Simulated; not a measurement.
**K+ with CO₂: superposition error and deformation**

An exercise on one series of results from a longer session: the logs are not shown, and one member is left open.

Method: PBE0-D4 structures, single points in def2-TZVPPD; program: unnamed code, Gaussian basis.

Levels: PBE-D4, revPBE-D4, BLYP-D4, r2SCAN-D4, B97M-V, PBE0-D4, B3LYP-D4, HSE06-D4, wB97X-V, wB97M-V, B2PLYP, Hartree-Fock, MP2, CCSD, CCSD(T).

Cores are frozen in the correlated methods. The outer core shell of Li, Na, Mg and K is correlated. B3LYP uses VWN-RPA correlation. B2PLYP carries no dispersion term here.

129 further runs of the same task are left out: 129 set aside as unsound or not needed.

### The starting structure

The relaxed pair: 4 atoms, charge 1, spin multiplicity 1.

Atoms are counted from 1 here; the program's logs count them from 0.

Bond lengths: K1–O2 2.694 Å, O2–C3 1.168 Å, C3–O4 1.144 Å. Angles: K1–O2–C3 180.0°, O2–C3–O4 180.0°.

Geometry (Å):

| atom | x (Å) | y (Å) | z (Å) |
| --- | --- | --- | --- |
| K1 | -0.0849 | -0.1048 | -2.8877 |
| O2 | -0.0058 | -0.0072 | -0.1966 |
| C3 | 0.0285 | 0.0352 | 0.9706 |
| O4 | 0.0621 | 0.0767 | 2.1137 |

Atoms 1 to 1 are fragment A (K+), the rest fragment B (CO₂). From earlier runs, pair energy (eV) and counterpoise interaction (kcal/mol):

| method | E(pair) | interaction |
| --- | --- | --- |
| PBE-D4 | -21443.18185 | -8.97 |
| revPBE-D4 | -21450.41002 | -8.39 |
| BLYP-D4 | -21453.91057 | -9.16 |
| r2SCAN-D4 | -21450.96949 | -8.69 |
| B97M-V | -21449.07053 | -8.93 |
| PBE0-D4 | -21444.22245 | -9.06 |
| B3LYP-D4 | -21454.75016 | -9.43 |
| HSE06-D4 | -21443.77386 | -9.06 |
| wB97X-V | -21450.40347 | -9.08 |
| wB97M-V | -21452.44717 | -9.09 |
| B2PLYP | -21447.12984 | -8.71 |
| Hartree-Fock | -21408.19932 | -8.46 |
| MP2 | -21428.66423 | -8.55 |
| CCSD(T) | -21429.56253 | -8.57 |

First each fragment is run alone in its own basis, frozen in the shape it has in the pair (a, b).

The first run:

a/in.yaml

```yaml
crystal:
  periodic: [false, false, false]
  atoms:
    - {symbol: K, position_ang: [-0.084851, -0.104752, -2.887739]}
basis:
  gaussian: {orbitals: "def2-TZVPPD.json"}
total_charge: 1
hamiltonian: {xc: {name: wB97X-V}}
```

b/in.yaml

```yaml
crystal:
  periodic: [false, false, false]
  atoms:
    - {symbol: O, position_ang: [-0.005763, -0.007177, -0.196586]}
    - {symbol: C, position_ang: [0.028526, 0.035202, 0.970580]}
    - {symbol: O, position_ang: [0.062088, 0.076728, 2.113745]}
basis:
  gaussian: {orbitals: "def2-TZVPPD.json"}
hamiltonian: {xc: {name: wB97X-V}}
```

The basis file named in the input lies beside it (Basis Set Exchange, JSON).

One command serves all of them, each in its own folder.

Launch:

```sh
$ dft run in.yaml --threads 2 --pin off --events-out ev --progress --plain --max-ram 5222MiB
```

Steps of the session up to this table: wB97X-V/def2-TZVPPD; wB97M-V/def2-TZVPPD; B2PLYP/def2-TZVPPD; B97M-V/def2-TZVPPD; CCSD(T)/def2-TZVPPD; Relaxing CO₂ alone; PBE-D4/def2-TZVPPD; r2SCAN-D4/def2-TZVPPD; PBE0-D4/def2-TZVPPD; B3LYP-D4/def2-TZVPPD; BLYP-D4/def2-TZVPPD; revPBE-D4/def2-TZVPPD; HSE06-D4/def2-TZVPPD.

One table of the session follows, with a row left open; its other results are not shown here.

```
      method  interaction with counterpoise (kcal/mol)
      PBE-D4                                     -8.97
   revPBE-D4                                     -8.39
     BLYP-D4                                     -9.16
   r2SCAN-D4                                     -8.69
      B97M-V                                     -8.93
     PBE0-D4                                     -9.06
    B3LYP-D4                                     -9.43
    HSE06-D4                                     -9.06
     wB97X-V                                     -9.08
     wB97M-V                                     -9.09
      B2PLYP                                     -8.71
Hartree-Fock                                     -8.46
         MP2                                     -8.55
        CCSD                                         ?
     CCSD(T)                                     -8.57
```

Estimate the missing values for CCSD.

The run gave: interaction with counterpoise (kcal/mol): -8.65. In the column «interaction with counterpoise (kcal/mol)» it lies between r2SCAN-D4 (-8.69) and CCSD(T) (-8.57).

Run times: 229 of the runs behind this took 0.1 to 34 s of wall time each (median 2 s), on 2 threads of Arm Neoverse V1. For example: revPBE/def2-TZVPPD (2 runs), 0.25 to 1.1 s each; revPBE-D4/def2-TZVPPD (4 runs, 3 to 4 atoms), 0.65 to 1.9 s each; B3LYP/def2-TZVPPD (9 runs), 0.35 to 1.8 s each; B3LYP-D4/def2-TZVPPD (18 runs, 3 to 4 atoms), 0.85 to 2.9 s each; PBE0-D4/def2-TZVP relaxation (2 runs, 3 to 4 atoms), 3 to 10 s each; PBE0-D4/def2-TZVP vibrational analysis (4 atoms), 34 s. The times give a sense of scale, and aren't a controlled comparison. The hosts were shared, so the times are rough. The program was a development build.
